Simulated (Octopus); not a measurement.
# SnHCl3O (SMILES [OH][Sn]([Cl])([Cl])[Cl]), step by step, part 3 of 4

Octopus 16.4.

### 4 Energy and forces at PBE (scalar, in the pseudopotentials, sg15 potentials, box margin 5 angstrom, extra states 0, grid spacing 0.172 angstrom, mix field default) (run 3)

Run with:

```console
$ OMP_NUM_THREADS=1 octopus > gs.log
```

The program printed:

```text
Version                : 16.4
************************** Calculation Mode **************************
Input: [CalculationMode = gs]
Input: [SpinComponents = unpolarized]
******************************* Space ********************************
Octopus will run in 3 dimension(s).
Octopus will treat the system as periodic in 0 dimension(s).
Input: [AllElectronType = no]
Input: [PseudopotentialSet = sg15]
Reading Coordinates from Coordinates block
****************************** Species *******************************
  Species 'O'
    type             : pseudopotential
    file format      : UPF2
    valence charge   : 6.0
    atomic number    :   8
    form on file     : kleinman-bylander
    lmax             : 1
    llocal           : -1
    projectors per l : 2
    total projectors : 4
    application form : kleinman-bylander
    orbitals         :  0
    bound orbitals   :  0
  Species 'Sn'
    type             : pseudopotential
    file format      : UPF2
    valence charge   : 14.0
    atomic number    :  50
    form on file     : kleinman-bylander
    lmax             : 2
    llocal           : -1
    projectors per l : 2
    total projectors : 6
    application form : kleinman-bylander
    orbitals         :  0
    bound orbitals   :  0
  Species 'Cl'
    type             : pseudopotential
    file format      : UPF2
    valence charge   : 7.0
    atomic number    :  17
    form on file     : kleinman-bylander
    lmax             : 1
    llocal           : -1
    projectors per l : 2
    total projectors : 4
    application form : kleinman-bylander
    orbitals         :  0
    bound orbitals   :  0
  Species 'H'
    type             : pseudopotential
    file format      : UPF2
    valence charge   : 1.0
    atomic number    :   1
    form on file     : kleinman-bylander
    lmax             : 0
    llocal           : -1
    projectors per l : 2
    total projectors : 2
    application form : kleinman-bylander
    orbitals         :  0
    bound orbitals   :  0
***************************** Symmetries *****************************
Symmetry elements :
Symmetry group    : C1
Input: [CurvMethod = curv_affine]
Input: [DerivativesStencil = stencil_star]
Input: [SmearingFunction = semiconducting]
Input: [SymmetrizeDensity = no]
******************************* States *******************************
Total electronic charge  =       42.000
Number of states         =       21
States block-size        =        4
************************** Parallelization ***************************
Info: Octopus will run in *serial*
******************************** Grid ********************************
Simulation Box:
  Type = minimum
  Radius  [A] =   5.000
Main mesh:
  Spacing [A] = ( 0.172, 0.172, 0.172)    volume/point [A^3] =      0.00509
  # inner mesh =     231786
  # total mesh =     303110
  Grid Cutoff [eV] =  1271.059107    Grid Cutoff [Ry] =    93.421129
Input: [StatesPack = yes]
Input: [StatesOrthogonalization = cholesky_serial]
Info: the XCFunctional has been selected to match the pseudopotentials
      used in the calculation.
**************************** Theory Level ****************************
Input: [TheoryLevel = kohn_sham]
Exchange-correlation:
  Exchange
    Perdew, Burke & Ernzerhof (GGA)
  Correlation
    Perdew, Burke & Ernzerhof (GGA)
****************************** Hartree *******************************
Input: [DressedOrbitals = no]
The chosen Poisson solver is 'interpolating scaling functions'
Input: [FilterPotentials = filter_TS]
Info: Pseudopotential for O
  Radii for localized parts:
    local part     =  1.2 A
    non-local part =  1.1 A
    orbitals       =  0.0 A
Info: Pseudopotential for Sn
  Radii for localized parts:
    local part     =  1.5 A
    non-local part =  1.6 A
    orbitals       =  0.0 A
Info: Pseudopotential for Cl
  Radii for localized parts:
    local part     =  1.2 A
    non-local part =  1.8 A
    orbitals       =  0.0 A
Info: Pseudopotential for H
  Radii for localized parts:
    local part     =  1.0 A
    non-local part =  0.8 A
    orbitals       =  0.0 A
Input: [RelativisticCorrection = non_relativistic]
Input: [DFTULevel = dft_u_none]
Input: [MagneticConstrain = 0]
****************** Approximate memory requirements *******************
Mesh
  global  :       2.3 MiB
  local   :       9.3 MiB
  total   :      11.6 MiB
States
  real    :      48.6 MiB (par_kpoints + par_states + par_domains)
  complex :      97.1 MiB (par_kpoints + par_states + par_domains)
Info: Generating external potential
      done.
Input: [InteractionTiming = timing_exact]
Info: Octopus initialization completed.
Info: Starting calculation mode.
Info: Allocating ground state wave-functions
      Block       1 contains       4 states:       1 -       4
      Block       2 contains       4 states:       5 -       8
      Block       3 contains       4 states:       9 -      12
      Block       4 contains       4 states:      13 -      16
      Block       5 contains       4 states:      17 -      20
      Block       6 contains       1 states:      21 -      21
Info: Ground-state allocation done.
**************************** Eigensolver *****************************
Input: [Eigensolver = cg]
Input: [Preconditioner = pre_filter]
Input: [PreconditionerFilterFactor = 0.5000]
Input: [SubspaceDiagonalization = standard]
Input: [MixField = potential] (what to mix during SCF cycles)
Input: [MixingScheme = broyden]
Info: Mixing uses    4 steps and restarts after   20 steps.
Input: [LCAOStart = lcao_states]
Input: [LCAOScaleFactor = 1.000]
Input: [LCAOMaximumOrbitalRadius = 10.58 A]
** Warning:
**   The are no atomic orbitals available, cannot do LCAO.
Info: Unnormalized total charge =     41.912014
Info: Renormalized total charge =     42.000000
Info: Setting up Hamiltonian.
Orthogonalizing wavefunctions.
Info: Ground-state restart information will be written to 'restart/gs'.
Info: SCF using real wavefunctions.
Info: Starting SCF iteration.
*********************** SCF CYCLE ITER #    1 ************************
 etot  =  4.50630508E+03 abs_ev   =  4.09E+04 rel_ev   =  1.34E+01
 ediff =        1.66E+02 abs_dens =  7.16E+01 rel_dens =  1.71E+00
Converged eigenvectors: 0
#  State  Eigenvalue [eV]  Occupation    Error
      1        4.478665    2.000000   ( 2.0E+00)
      2       65.649532    2.000000   ( 3.8E+00)
      3       70.226585    2.000000   ( 4.0E+00)
      4       71.726917    2.000000   ( 4.0E+00)
      5       73.016627    2.000000   ( 4.0E+00)
      6       73.509560    2.000000   ( 4.0E+00)
      7       73.859993    2.000000   ( 4.0E+00)
      8       73.915529    2.000000   ( 4.0E+00)
  [output of 4 eigenvalues skipped: maximum error = 4.0E+00]
     13       77.289738    2.000000   ( 4.0E+00)
     14       78.102253    2.000000   ( 4.0E+00)
     15       78.142568    2.000000   ( 4.0E+00)
     16       78.998087    2.000000   ( 4.0E+00)
     17       80.131009    2.000000   ( 4.0E+00)
     18       80.357308    2.000000   ( 4.0E+00)
     19       80.531401    2.000000   ( 4.0E+00)
     20       81.218026    2.000000   ( 4.0E+00)
     21       82.298242    2.000000   ( 3.9E+00)
                                                                     ^
*********************** SCF CYCLE ITER #    2 ************************
 etot  = -6.84614448E+03 abs_ev   =  5.84E+03 rel_ev   =  2.10E+00
 ediff =        4.17E+02 abs_dens =  7.47E+01 rel_dens =  1.78E+00
Converged eigenvectors: 0
#  State  Eigenvalue [eV]  Occupation    Error
      1      -99.639963    2.000000   ( 7.4E-01)
      2      -99.173303    2.000000   ( 7.3E-01)
      3      -99.117230    2.000000   ( 8.1E-01)
      4      -98.815154    2.000000   ( 7.6E-01)
      5      -98.014546    2.000000   ( 7.5E-01)
      6      -83.581928    2.000000   ( 6.8E-01)
      7      -72.319482    2.000000   ( 7.6E-01)
      8      -66.241221    2.000000   ( 7.6E-01)
  [output of 4 eigenvalues skipped: maximum error = 8.4E-01]
     13      -58.025009    2.000000   ( 8.5E-01)
     14      -53.947704    2.000000   ( 7.8E-01)
     15      -53.293936    2.000000   ( 8.0E-01)
     16      -48.291201    2.000000   ( 8.2E-01)
     17      -46.706487    2.000000   ( 7.6E-01)
     18      -43.809111    2.000000   ( 7.6E-01)
     19      -41.807511    2.000000   ( 8.2E-01)
     20      -41.081855    2.000000   ( 8.2E-01)
     21      -36.740295    2.000000   ( 7.9E-01)
                                                                     ^
[eigenvalue tables of the cycles between left out]
*********************** SCF CYCLE ITER #    3 ************************
 etot  = -5.46106272E+03 abs_ev   =  6.63E+02 rel_ev   =  3.13E-01
 ediff =        5.09E+01 abs_dens =  1.29E+01 rel_dens =  3.07E-01
*********************** SCF CYCLE ITER #    4 ************************
 etot  = -4.86331740E+03 abs_ev   =  3.39E+02 rel_ev   =  1.90E-01
 ediff =        2.20E+01 abs_dens =  4.77E+00 rel_dens =  1.14E-01
*********************** SCF CYCLE ITER #    5 ************************
 etot  = -4.69618212E+03 abs_ev   =  1.23E+02 rel_ev   =  7.40E-02
 ediff =        6.14E+00 abs_dens =  1.38E+00 rel_dens =  3.28E-02
*********************** SCF CYCLE ITER #    6 ************************
 etot  = -4.46666348E+03 abs_ev   =  1.83E+02 rel_ev   =  1.24E-01
 ediff =        8.43E+00 abs_dens =  1.20E+00 rel_dens =  2.86E-02
*********************** SCF CYCLE ITER #    7 ************************
 etot  = -3.32695091E+03 abs_ev   =  8.32E+02 rel_ev   =  1.29E+00
 ediff =        4.19E+01 abs_dens =  6.16E+00 rel_dens =  1.47E-01
*********************** SCF CYCLE ITER #    8 ************************
 etot  = -3.27573596E+03 abs_ev   =  3.22E+01 rel_ev   =  4.77E-02
 ediff =        1.88E+00 abs_dens =  2.79E+00 rel_dens =  6.65E-02
*********************** SCF CYCLE ITER #    9 ************************
 etot  = -3.30766507E+03 abs_ev   =  1.34E+01 rel_ev   =  1.94E-02
 ediff =        1.17E+00 abs_dens =  4.86E-01 rel_dens =  1.16E-02
*********************** SCF CYCLE ITER #   10 ************************
 etot  = -3.34070740E+03 abs_ev   =  7.27E+00 rel_ev   =  1.04E-02
 ediff =        1.21E+00 abs_dens =  5.23E-01 rel_dens =  1.25E-02
*********************** SCF CYCLE ITER #   11 ************************
 etot  = -3.33108489E+03 abs_ev   =  9.24E+00 rel_ev   =  1.35E-02
 ediff =        3.54E-01 abs_dens =  1.73E-01 rel_dens =  4.13E-03
*********************** SCF CYCLE ITER #   12 ************************
 etot  = -3.31921125E+03 abs_ev   =  7.35E+00 rel_ev   =  1.08E-02
 ediff =        4.36E-01 abs_dens =  8.67E-02 rel_dens =  2.06E-03
*********************** SCF CYCLE ITER #   13 ************************
 etot  = -3.32594302E+03 abs_ev   =  3.14E+00 rel_ev   =  4.60E-03
 ediff =        2.47E-01 abs_dens =  6.45E-02 rel_dens =  1.54E-03
*********************** SCF CYCLE ITER #   14 ************************
 etot  = -3.32947134E+03 abs_ev   =  2.07E+00 rel_ev   =  3.02E-03
 ediff =        1.30E-01 abs_dens =  3.95E-02 rel_dens =  9.41E-04
*********************** SCF CYCLE ITER #   15 ************************
 etot  = -3.32854945E+03 abs_ev   =  2.38E-01 rel_ev   =  3.47E-04
 ediff =        3.39E-02 abs_dens =  1.57E-02 rel_dens =  3.75E-04
*********************** SCF CYCLE ITER #   16 ************************
 etot  = -3.32873393E+03 abs_ev   =  1.85E-01 rel_ev   =  2.71E-04
 ediff =        6.78E-03 abs_dens =  3.06E-03 rel_dens =  7.28E-05
*********************** SCF CYCLE ITER #   17 ************************
 etot  = -3.32874788E+03 abs_ev   =  9.15E-03 rel_ev   =  1.34E-05
 ediff =        5.12E-04 abs_dens =  1.81E-03 rel_dens =  4.31E-05
*********************** SCF CYCLE ITER #   18 ************************
 etot  = -3.32871137E+03 abs_ev   =  1.18E-02 rel_ev   =  1.73E-05
 ediff =        1.34E-03 abs_dens =  7.31E-04 rel_dens =  1.74E-05
*********************** SCF CYCLE ITER #   19 ************************
 etot  = -3.32870270E+03 abs_ev   =  1.14E-02 rel_ev   =  1.66E-05
 ediff =        3.19E-04 abs_dens =  3.49E-04 rel_dens =  8.30E-06
*********************** SCF CYCLE ITER #   20 ************************
 etot  = -3.32870337E+03 abs_ev   =  1.42E-03 rel_ev   =  2.07E-06
 ediff =        2.46E-05 abs_dens =  1.42E-04 rel_dens =  3.39E-06
*********************** SCF CYCLE ITER #   21 ************************
 etot  = -3.32870383E+03 abs_ev   =  1.88E-03 rel_ev   =  2.75E-06
 ediff =        1.70E-05 abs_dens =  7.80E-05 rel_dens =  1.86E-06
*********************** SCF CYCLE ITER #   22 ************************
 etot  = -3.32870514E+03 abs_ev   =  5.13E-04 rel_ev   =  7.49E-07
 ediff =        4.84E-05 abs_dens =  1.66E-05 rel_dens =  3.95E-07
Converged eigenvectors: 0
#  State  Eigenvalue [eV]  Occupation    Error
      1      -28.421809    2.000000   ( 2.9E-07)
      2      -28.138074    2.000000   ( 1.0E-06)
      3      -28.120197    2.000000   ( 1.2E-06)
      4      -27.922569    2.000000   ( 1.2E-06)
      5      -27.902997    2.000000   ( 8.6E-07)
      6      -24.896524    2.000000   ( 1.3E-06)
      7      -21.234403    2.000000   ( 2.4E-07)
      8      -20.677879    2.000000   ( 2.1E-06)
  [output of 4 eigenvalues skipped: maximum error = 8.4E-07]
     13      -10.270123    2.000000   ( 3.6E-07)
     14       -9.411642    2.000000   ( 8.4E-07)
     15       -8.575261    2.000000   ( 7.4E-07)
     16       -8.564360    2.000000   ( 3.3E-07)
     17       -8.456720    2.000000   ( 4.5E-07)
     18       -8.414939    2.000000   ( 2.1E-06)
     19       -8.321554    2.000000   ( 1.8E-06)
     20       -8.190794    2.000000   ( 4.9E-07)
     21       -8.068885    2.000000   ( 2.3E-06)
                                                                     ^
*********************** SCF CYCLE ITER #   23 ************************
 etot  = -3.32870553E+03 abs_ev   =  1.64E-04 rel_ev   =  2.39E-07
 ediff =        1.42E-05 abs_dens =  6.58E-06 rel_dens =  1.57E-07
Converged eigenvectors: 0
#  State  Eigenvalue [eV]  Occupation    Error
      1      -28.421820    2.000000   ( 1.6E-07)
      2      -28.138086    2.000000   ( 7.7E-07)
      3      -28.120208    2.000000   ( 6.0E-07)
      4      -27.922581    2.000000   ( 6.3E-07)
      5      -27.903011    2.000000   ( 7.5E-07)
      6      -24.896530    2.000000   ( 8.8E-07)
      7      -21.234405    2.000000   ( 1.5E-07)
      8      -20.677880    2.000000   ( 1.1E-06)
  [output of 4 eigenvalues skipped: maximum error = 7.6E-07]
     13      -10.270123    2.000000   ( 8.6E-08)
     14       -9.411643    2.000000   ( 1.4E-07)
     15       -8.575261    2.000000   ( 1.6E-07)
     16       -8.564360    2.000000   ( 1.7E-07)
     17       -8.456720    2.000000   ( 1.0E-07)
     18       -8.414940    2.000000   ( 1.8E-07)
     19       -8.321554    2.000000   ( 9.3E-07)
     20       -8.190794    2.000000   ( 1.2E-07)
     21       -8.068887    2.000000   ( 2.8E-07)
                                                                     ^
Info: SCF converged in   23 iterations
** Warning:
**   Some of the states are not fully converged!
Info: Number of matrix-vector products:       7799
Octopus emitted 2 warnings.
```

It took 2.2 min on 1 thread of Intel Xeon Platinum 8375C at 2.90GHz (Ice Lake), shared host; peak memory 0.23 GiB.

(Continued in part 4 of 4.)
